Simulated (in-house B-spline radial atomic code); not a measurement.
**Np⁸⁺: excited configurations in jj coupling**

Wanted: excitation energies of Np⁸⁺ as differences of total energies (ΔSCF).

Program: in-house B-spline radial atomic code version 1. Level of theory: Dirac-Hartree-Fock, average of configuration, Fermi nucleus, basis-set limit. These are calculated values, not measurements, unless marked.

## 1. The atom as given

- element: neptunium (Z = 93)
- charge: +8
- electrons: 85
- configuration: 1s2 2s2 2p6 3s2 3p6 3d10 4s2 4p6 4d10 4f14 5s2 5p6 5d10 5f-1 6s2 6p-2 6p+2
- Hamiltonian: Dirac-Coulomb
- nucleus: Fermi, rms radius 5.744 fm

In configurations, a minus sign after the shell means j = l − 1/2 and a plus sign j = l + 1/2; the count of electrons follows.

Settings of the run:

```ini
Z = 93
electrons = 85.0
configuration = 1s2 2s2 2p6 3s2 3p6 3d10 4s2 4p6 4d10 4f14 5s2 5p6 5d10 5f-1 6s2 6p-2 6p+2
hamiltonian = dirac
method = hf
spin_polarised = False
nucleus = fermi
rms_radius = 5.743554869145866
mass_number = 237
atomic_mass = 237.04817164
speed_of_light = 137.035999084
```

The reference is known from an earlier run: -28833.332627 hartree in all. Up to eight levels, counted from the top:

```tsv
orbital	occupation	energy (eV)	<r> (bohr)
5p1/2	2	-398.54	0.6799
5p3/2	4	-337.16	0.7535
5d3/2	4	-231.68	0.8335
5d5/2	6	-220.80	0.8565
6s1/2	2	-155.64	1.351
6p1/2	2	-131.93	1.449
6p3/2	2	-118.00	1.592
5f5/2	1	-113.04	1.116
```

## 2. Run with 1s2 2s2 2p6 3s2 3p6 3d10 4s2 4p6 4d10 4f14 5s2 5p6 5d-4 5d+5 5f+1 6s2 6p-2 6p+2 6f-1

Settings of the run:

```ini
Z = 93
electrons = 85.0
configuration = 1s2 2s2 2p6 3s2 3p6 3d10 4s2 4p6 4d10 4f14 5s2 5p6 5d-4 5d+5 5f+1 6s2 6p-2 6p+2 6f-1
hamiltonian = dirac
method = hf
spin_polarised = False
nucleus = fermi
rms_radius = 5.743554869145866
mass_number = 237
atomic_mass = 237.04817164
speed_of_light = 137.035999084
```

The program writes no log. Results of the run, from its result record (rounded, main fields):

```text
{
  "status": "converged",
  "iterations": 10,
  "energy [hartree]": {"total": -28827.2969654, "kinetic": 35443.5792284, "nuclear": -74147.424397, "coulomb": 10345.3133921, "exact_exchange": -468.765188838},
  "breit [hartree]": {"gaunt": 43.72649, "retardation": -4.604625, "frequency_dependence": -1.058599},
  "qed [hartree]": {"self_energy": 35.51537, "uehling": -9.006677, "wichmann_kroll": 0.485376},
  "total_with_corrections [hartree]": -28762.2018395,
  "orbitals [hartree, bohr; first row names the columns]": [
    ["name", "occ", "eps", "<r>"],
    ["1s1/2", 2.0, -4397.715, 0.01344],
    ["2s1/2", 2.0, -835.58474, 0.055593],
    ["2p1/2", 2.0, -805.21859, 0.045008],
    ["2p3/2", 4.0, -656.61691, 0.055334],
    ["3s1/2", 2.0, -218.35972, 0.14467],
    ["3p1/2", 2.0, -204.57655, 0.13596],
    ["3p3/2", 4.0, -169.8858, 0.15445],
    ["3d3/2", 4.0, -148.22169, 0.1333],
    ["3d5/2", 6.0, -141.2749, 0.13877],
    ["4s1/2", 2.0, -61.16481, 0.31416],
    ["4p1/2", 2.0, -54.894482, 0.31248],
    ["4p3/2", 4.0, -45.667784, 0.34778],
    ["4d3/2", 4.0, -35.6581, 0.34425],
    ["4d5/2", 6.0, -33.941394, 0.35536],
    ["4f5/2", 6.0, -20.741909, 0.34364],
    ["4f7/2", 8.0, -20.300512, 0.34876],
    ["5s1/2", 2.0, -17.675869, 0.65279],
    ["5p1/2", 2.0, -15.127739, 0.67674],
    ["5p3/2", 4.0, -12.821307, 0.74956],
    ["5d3/2", 4.0, -8.9207522, 0.82441],
    ["5d5/2", 5.0, -8.5851056, 0.84806],
    ["5f7/2", 1.0, -4.4299093, 1.0943],
    ["6s1/2", 2.0, -6.006838, 1.327],
    ["6p1/2", 2.0, -5.1005224, 1.4195],
    ["6p3/2", 2.0, -4.5670492, 1.5534],
    ["6f5/2", 1.0, -2.0869052, 2.6334]
  ],
  "sum_r [bohr^k]": {"-1": 797.4416, "1": 39.52256, "2": 39.30612},
  "energy_minus_base [hartree]": 6.03566209,
  "energy_minus_base_with_corrections [hartree]": 6.03471288
}
```

It took 1.7 s on 1 thread, shared host.

energy_minus_base is the energy less that of the reference run.

## 3. Configuration 1s2 2s2 2p6 3s2 3p6 3d10 4s2 4p6 4d10 4f-5 4f+8 5s2 5p6 5d10 5f-1 6s2 6p-1 6p+3 8d+1

Settings of the run:

```ini
Z = 93
electrons = 85.0
configuration = 1s2 2s2 2p6 3s2 3p6 3d10 4s2 4p6 4d10 4f-5 4f+8 5s2 5p6 5d10 5f-1 6s2 6p-1 6p+3 8d+1
hamiltonian = dirac
method = hf
spin_polarised = False
nucleus = fermi
rms_radius = 5.743554869145866
mass_number = 237
atomic_mass = 237.04817164
speed_of_light = 137.035999084
```

Results of the run:

```text
{
  "status": "converged",
  "iterations": 9,
  "energy [hartree]": {"total": -28814.3050156, "kinetic": 35431.2125337, "nuclear": -74051.8826946, "coulomb": 10272.6662306, "exact_exchange": -466.301085423},
  "breit [hartree]": {"gaunt": 43.72999, "retardation": -4.608146, "frequency_dependence": -1.060607},
  "qed [hartree]": {"self_energy": 35.52222, "uehling": -9.007247, "wichmann_kroll": 0.4854037},
  "total_with_corrections [hartree]": -28749.2055815,
  "orbitals [hartree, bohr; first row names the columns]": [
    ["name", "occ", "eps", "<r>"],
    ["1s1/2", 2.0, -4398.7555, 0.01344],
    ["2s1/2", 2.0, -836.69654, 0.055596],
    ["2p1/2", 2.0, -806.30077, 0.045011],
    ["2p3/2", 4.0, -657.73531, 0.055339],
    ["3s1/2", 2.0, -219.57169, 0.14466],
    ["3p1/2", 2.0, -205.75473, 0.13594],
    ["3p3/2", 4.0, -171.10319, 0.15443],
    ["3d3/2", 4.0, -149.37113, 0.13325],
    ["3d5/2", 6.0, -142.49983, 0.13875],
    ["4s1/2", 2.0, -62.151917, 0.31336],
    ["4p1/2", 2.0, -55.821827, 0.31164],
    ["4p3/2", 4.0, -46.599818, 0.34646],
    ["4d3/2", 4.0, -36.471242, 0.34267],
    ["4d5/2", 6.0, -34.874998, 0.35299],
    ["4f5/2", 5.0, -21.687134, 0.34017],
    ["4f7/2", 8.0, -21.269118, 0.34531],
    ["5s1/2", 2.0, -18.195865, 0.64785],
    ["5p1/2", 2.0, -15.600481, 0.67252],
    ["5p3/2", 4.0, -13.296124, 0.74186],
    ["5d3/2", 4.0, -9.3278974, 0.81378],
    ["5d5/2", 6.0, -8.9267382, 0.83707],
    ["5f5/2", 1.0, -4.8002148, 1.0522],
    ["6s1/2", 2.0, -6.2408001, 1.3157],
    ["6p1/2", 1.0, -5.3710017, 1.4],
    ["6p3/2", 3.0, -4.7712989, 1.5357],
    ["8d5/2", 1.0, -1.2575503, 5.1296]
  ],
  "sum_r [bohr^k]": {"-1": 796.4143, "1": 42.28741, "2": 61.16168},
  "energy_minus_base [hartree]": 19.0276118,
  "energy_minus_base_with_corrections [hartree]": 19.0309709
}
```

Wall time 1.7 s (1 thread, shared host).

## 4. Run with 1s2 2s2 2p6 3s2 3p6 3d10 4s2 4p6 4d10 4f-6 4f+7 5s2 5p6 5d10 5f+1 6s2 6p-1 6p+3 10d+1

Settings of the run:

```ini
Z = 93
electrons = 85.0
configuration = 1s2 2s2 2p6 3s2 3p6 3d10 4s2 4p6 4d10 4f-6 4f+7 5s2 5p6 5d10 5f+1 6s2 6p-1 6p+3 10d+1
hamiltonian = dirac
method = hf
spin_polarised = False
nucleus = fermi
rms_radius = 5.743554869145866
mass_number = 237
atomic_mass = 237.04817164
speed_of_light = 137.035999084
```

Results of the run:

```text
{
  "status": "converged",
  "iterations": 9,
  "energy [hartree]": {"total": -28814.1188432, "kinetic": 35431.7687295, "nuclear": -74043.9849149, "coulomb": 10264.432829, "exact_exchange": -466.335486714},
  "breit [hartree]": {"gaunt": 43.74025, "retardation": -4.608117, "frequency_dependence": -1.060417},
  "qed [hartree]": {"self_energy": 35.52086, "uehling": -9.007237, "wichmann_kroll": 0.4854032},
  "total_with_corrections [hartree]": -28749.0102827,
  "orbitals [hartree, bohr; first row names the columns]": [
    ["name", "occ", "eps", "<r>"],
    ["1s1/2", 2.0, -4398.8402, 0.01344],
    ["2s1/2", 2.0, -836.78025, 0.055596],
    ["2p1/2", 2.0, -806.38613, 0.045011],
    ["2p3/2", 4.0, -657.81773, 0.055339],
    ["3s1/2", 2.0, -219.65952, 0.14466],
    ["3p1/2", 2.0, -205.87816, 0.13596],
    ["3p3/2", 4.0, -171.16906, 0.15442],
    ["3d3/2", 4.0, -149.52737, 0.13331],
    ["3d5/2", 6.0, -142.53823, 0.13871],
    ["4s1/2", 2.0, -62.254377, 0.31338],
    ["4p1/2", 2.0, -55.995341, 0.31164],
    ["4p3/2", 4.0, -46.672558, 0.34652],
    ["4d3/2", 4.0, -36.704916, 0.34252],
    ["4d5/2", 6.0, -34.895519, 0.35318],
    ["4f5/2", 6.0, -21.821739, 0.34029],
    ["4f7/2", 7.0, -21.349742, 0.34537],
    ["5s1/2", 2.0, -18.303893, 0.64782],
    ["5p1/2", 2.0, -15.696935, 0.67184],
    ["5p3/2", 4.0, -13.412137, 0.7421],
    ["5d3/2", 4.0, -9.3908372, 0.81225],
    ["5d5/2", 6.0, -9.0622882, 0.83771],
    ["5f7/2", 1.0, -4.8566844, 1.0655],
    ["6s1/2", 2.0, -6.3411686, 1.3147],
    ["6p1/2", 1.0, -5.4593342, 1.4],
    ["6p3/2", 3.0, -4.8724565, 1.5335],
    ["10d5/2", 1.0, -0.68283194, 9.621]
  ],
  "sum_r [bohr^k]": {"-1": 796.3294, "1": 46.77789, "2": 135.0499},
  "energy_minus_base [hartree]": 19.2137843,
  "energy_minus_base_with_corrections [hartree]": 19.2262697
}
```

It took 1.8 s on 1 thread, shared host.

## 5. Run with 1s2 2s2 2p6 3s2 3p6 3d10 4s2 4p6 4d10 4f14 5s2 5p6 5d10 5f+1 6s2 6p-2 6p+1 6d-1

Settings of the run:

```ini
Z = 93
electrons = 85.0
configuration = 1s2 2s2 2p6 3s2 3p6 3d10 4s2 4p6 4d10 4f14 5s2 5p6 5d10 5f+1 6s2 6p-2 6p+1 6d-1
hamiltonian = dirac
method = hf
spin_polarised = False
nucleus = fermi
rms_radius = 5.743554869145866
mass_number = 237
atomic_mass = 237.04817164
speed_of_light = 137.035999084
```

Results of the run:

```text
{
  "status": "converged",
  "iterations": 9,
  "energy [hartree]": {"total": -28832.1883245, "kinetic": 35447.5171806, "nuclear": -74193.7658274, "coulomb": 10384.2976558, "exact_exchange": -470.237333434},
  "breit [hartree]": {"gaunt": 43.72518, "retardation": -4.604607, "frequency_dependence": -1.057829},
  "qed [hartree]": {"self_energy": 35.51256, "uehling": -9.006196, "wichmann_kroll": 0.4853492},
  "total_with_corrections [hartree]": -28767.0960806,
  "orbitals [hartree, bohr; first row names the columns]": [
    ["name", "occ", "eps", "<r>"],
    ["1s1/2", 2.0, -4397.203, 0.01344],
    ["2s1/2", 2.0, -835.05842, 0.055593],
    ["2p1/2", 2.0, -804.69152, 0.045008],
    ["2p3/2", 4.0, -656.09237, 0.055335],
    ["3s1/2", 2.0, -217.85285, 0.14467],
    ["3p1/2", 2.0, -204.06757, 0.13596],
    ["3p3/2", 4.0, -169.38053, 0.15446],
    ["3d3/2", 4.0, -147.71057, 0.13331],
    ["3d5/2", 6.0, -140.77156, 0.13877],
    ["4s1/2", 2.0, -60.679194, 0.31422],
    ["4p1/2", 2.0, -54.408228, 0.31254],
    ["4p3/2", 4.0, -45.186155, 0.34788],
    ["4d3/2", 4.0, -35.176842, 0.34436],
    ["4d5/2", 6.0, -33.471676, 0.35508],
    ["4f5/2", 6.0, -20.259024, 0.34393],
    ["4f7/2", 8.0, -19.823856, 0.34911],
    ["5s1/2", 2.0, -17.264674, 0.65509],
    ["5p1/2", 2.0, -14.711729, 0.6791],
    ["5p3/2", 4.0, -12.47181, 0.75358],
    ["5d3/2", 4.0, -8.5474493, 0.83121],
    ["5d5/2", 6.0, -8.2189007, 0.85549],
    ["5f7/2", 1.0, -4.1559729, 1.121],
    ["6s1/2", 2.0, -5.7368469, 1.3459],
    ["6p1/2", 2.0, -4.9046089, 1.4498],
    ["6p3/2", 1.0, -4.3866186, 1.5849],
    ["6d3/2", 1.0, -3.2474336, 1.8849]
  ],
  "sum_r [bohr^k]": {"-1": 797.9399, "1": 38.32635, "2": 34.31278},
  "energy_minus_base [hartree]": 1.14430298,
  "energy_minus_base_with_corrections [hartree]": 1.14047178
}
```

Wall time 1.6 s (1 thread, shared host).

## 6. Run with 1s2 2s2 2p6 3s2 3p6 3d10 4s2 4p6 4d10 4f14 5s2 5p6 5d10 6s2 6p-2 6p+2 7g-1

Settings of the run:

```ini
Z = 93
electrons = 85.0
configuration = 1s2 2s2 2p6 3s2 3p6 3d10 4s2 4p6 4d10 4f14 5s2 5p6 5d10 6s2 6p-2 6p+2 7g-1
hamiltonian = dirac
method = hf
spin_polarised = False
nucleus = fermi
rms_radius = 5.743554869145866
mass_number = 237
atomic_mass = 237.04817164
speed_of_light = 137.035999084
```

Results of the run:

```text
{
  "status": "converged",
  "iterations": 9,
  "energy [hartree]": {"total": -28830.1145038, "kinetic": 35446.2730906, "nuclear": -74147.0327004, "coulomb": 10340.7352703, "exact_exchange": -470.090164299},
  "breit [hartree]": {"gaunt": 43.73402, "retardation": -4.606004, "frequency_dependence": -1.058689},
  "qed [hartree]": {"self_energy": 35.51511, "uehling": -9.006479, "wichmann_kroll": 0.4853654},
  "total_with_corrections [hartree]": -28765.0133869,
  "orbitals [hartree, bohr; first row names the columns]": [
    ["name", "occ", "eps", "<r>"],
    ["1s1/2", 2.0, -4397.7153, 0.01344],
    ["2s1/2", 2.0, -835.59676, 0.055594],
    ["2p1/2", 2.0, -805.22251, 0.045008],
    ["2p3/2", 4.0, -656.63242, 0.055336],
    ["3s1/2", 2.0, -218.40924, 0.14467],
    ["3p1/2", 2.0, -204.62346, 0.13596],
    ["3p3/2", 4.0, -169.93594, 0.15445],
    ["3d3/2", 4.0, -148.26501, 0.13331],
    ["3d5/2", 6.0, -141.32311, 0.13876],
    ["4s1/2", 2.0, -61.224797, 0.31417],
    ["4p1/2", 2.0, -54.951182, 0.31249],
    ["4p3/2", 4.0, -45.729514, 0.3478],
    ["4d3/2", 4.0, -35.714347, 0.3443],
    ["4d5/2", 6.0, -34.010942, 0.35498],
    ["4f5/2", 6.0, -20.800766, 0.34375],
    ["4f7/2", 8.0, -20.357648, 0.34899],
    ["5s1/2", 2.0, -17.78229, 0.6538],
    ["5p1/2", 2.0, -15.220625, 0.67791],
    ["5p3/2", 4.0, -12.967149, 0.75095],
    ["5d3/2", 4.0, -9.0295887, 0.8274],
    ["5d5/2", 6.0, -8.6710864, 0.85059],
    ["6s1/2", 2.0, -6.1617841, 1.3297],
    ["6p1/2", 2.0, -5.2581989, 1.4213],
    ["6p3/2", 2.0, -4.7263554, 1.555],
    ["7g7/2", 1.0, -0.89185884, 6.3031]
  ],
  "sum_r [bohr^k]": {"-1": 797.4374, "1": 42.99599, "2": 76.96295},
  "energy_minus_base [hartree]": 3.21812362,
  "energy_minus_base_with_corrections [hartree]": 3.22316556
}
```

Wall time 1.6 s (1 thread, shared host).

## 7. Configuration 1s2 2s2 2p6 3s2 3p6 3d10 4s2 4p6 4d10 4f14 5s2 5p6 5d-3 5d+6 5f+1 6s2 6p-2 6p+2 8g-1

Settings of the run:

```ini
Z = 93
electrons = 85.0
configuration = 1s2 2s2 2p6 3s2 3p6 3d10 4s2 4p6 4d10 4f14 5s2 5p6 5d-3 5d+6 5f+1 6s2 6p-2 6p+2 8g-1
hamiltonian = dirac
method = hf
spin_polarised = False
nucleus = fermi
rms_radius = 5.743554869145866
mass_number = 237
atomic_mass = 237.04817164
speed_of_light = 137.035999084
```

Results of the run:

```text
{
  "status": "converged",
  "iterations": 9,
  "energy [hartree]": {"total": -28825.5836295, "kinetic": 35441.2928726, "nuclear": -74119.701158, "coulomb": 10321.5201946, "exact_exchange": -468.695538647},
  "breit [hartree]": {"gaunt": 43.72187, "retardation": -4.604703, "frequency_dependence": -1.058905},
  "qed [hartree]": {"self_energy": 35.5166, "uehling": -9.006768, "wichmann_kroll": 0.4853809},
  "total_with_corrections [hartree]": -28760.4923666,
  "orbitals [hartree, bohr; first row names the columns]": [
    ["name", "occ", "eps", "<r>"],
    ["1s1/2", 2.0, -4398.0149, 0.01344],
    ["2s1/2", 2.0, -835.88338, 0.055593],
    ["2p1/2", 2.0, -805.50718, 0.045007],
    ["2p3/2", 4.0, -656.92232, 0.055334],
    ["3s1/2", 2.0, -218.65477, 0.14467],
    ["3p1/2", 2.0, -204.86794, 0.13595],
    ["3p3/2", 4.0, -170.18258, 0.15445],
    ["3d3/2", 4.0, -148.50277, 0.13331],
    ["3d5/2", 6.0, -141.57843, 0.13875],
    ["4s1/2", 2.0, -61.454313, 0.31415],
    ["4p1/2", 2.0, -55.171186, 0.31251],
    ["4p3/2", 4.0, -45.960046, 0.34774],
    ["4d3/2", 4.0, -35.9227, 0.34466],
    ["4d5/2", 6.0, -34.243573, 0.35488],
    ["4f5/2", 6.0, -21.019224, 0.34347],
    ["4f7/2", 8.0, -20.594558, 0.34876],
    ["5s1/2", 2.0, -17.947564, 0.65249],
    ["5p1/2", 2.0, -15.308636, 0.67569],
    ["5p3/2", 4.0, -13.134945, 0.74912],
    ["5d3/2", 3.0, -9.1693347, 0.82343],
    ["5d5/2", 6.0, -8.8560898, 0.84721],
    ["5f7/2", 1.0, -4.724009, 1.0846],
    ["6s1/2", 2.0, -6.2530418, 1.3235],
    ["6p1/2", 2.0, -5.3312285, 1.4159],
    ["6p3/2", 2.0, -4.807843, 1.5457],
    ["8g7/2", 1.0, -0.6812154, 8.6612]
  ],
  "sum_r [bohr^k]": {"-1": 797.1435, "1": 45.51973, "2": 117.4436},
  "energy_minus_base [hartree]": 7.74899797,
  "energy_minus_base_with_corrections [hartree]": 7.74418584
}
```

It took 1.8 s on 1 thread, shared host.

## 8. Energies above the reference

| net move | configuration | energy above the reference (eV) | with Breit, QED, recoil (eV) | largest <r> (bohr) |
| --- | --- | --- | --- | --- |
| 5f5/2, 6p3/2 → 5f7/2, 6d3/2 | 1s2 2s2 2p6 3s2 3p6 3d10 4s2 4p6 4d10 4f14 5s2 5p6 5d10 5f+1 6s2 6p-2 6p+1 6d-1 | 31.138 | 31.034 | 1.88 |
| 5f5/2 → 7g7/2 | 1s2 2s2 2p6 3s2 3p6 3d10 4s2 4p6 4d10 4f14 5s2 5p6 5d10 6s2 6p-2 6p+2 7g-1 | 87.570 | 87.707 | 6.30 |
| 5d5/2, 5f5/2 → 5f7/2, 6f5/2 | 1s2 2s2 2p6 3s2 3p6 3d10 4s2 4p6 4d10 4f14 5s2 5p6 5d-4 5d+5 5f+1 6s2 6p-2 6p+2 6f-1 | 164.24 | 164.21 | 2.63 |
| 5d3/2, 5f5/2 → 5f7/2, 8g7/2 | 1s2 2s2 2p6 3s2 3p6 3d10 4s2 4p6 4d10 4f14 5s2 5p6 5d-3 5d+6 5f+1 6s2 6p-2 6p+2 8g-1 | 210.86 | 210.73 | 8.66 |
| 4f5/2, 6p1/2 → 6p3/2, 8d5/2 | 1s2 2s2 2p6 3s2 3p6 3d10 4s2 4p6 4d10 4f-5 4f+8 5s2 5p6 5d10 5f-1 6s2 6p-1 6p+3 8d+1 | 517.77 | 517.86 | 5.13 |
| 4f7/2, 5f5/2, 6p1/2 → 10d5/2, 5f7/2, 6p3/2 | 1s2 2s2 2p6 3s2 3p6 3d10 4s2 4p6 4d10 4f-6 4f+7 5s2 5p6 5d10 5f+1 6s2 6p-1 6p+3 10d+1 | 522.83 | 523.17 | 9.62 |

The lowest of them is 5f5/2, 6p3/2 → 5f7/2, 6d3/2 at 31.138 eV and the highest 4f7/2, 5f5/2, 6p1/2 → 10d5/2, 5f7/2, 6p3/2 at 522.83 eV. 4 of them lie more than 2 % above the ionisation threshold that Koopmans' theorem gives (113.04 eV), where such states can decay by emitting an electron. Two partly filled shells share a symmetry and can mix in the average, which may lower the energy, for: 4f5/2, 6p1/2 → 6p3/2, 8d5/2; 4f7/2, 5f5/2, 6p1/2 → 10d5/2, 5f7/2, 6p3/2. These are averages over configurations, without correlation, not spectroscopic levels.
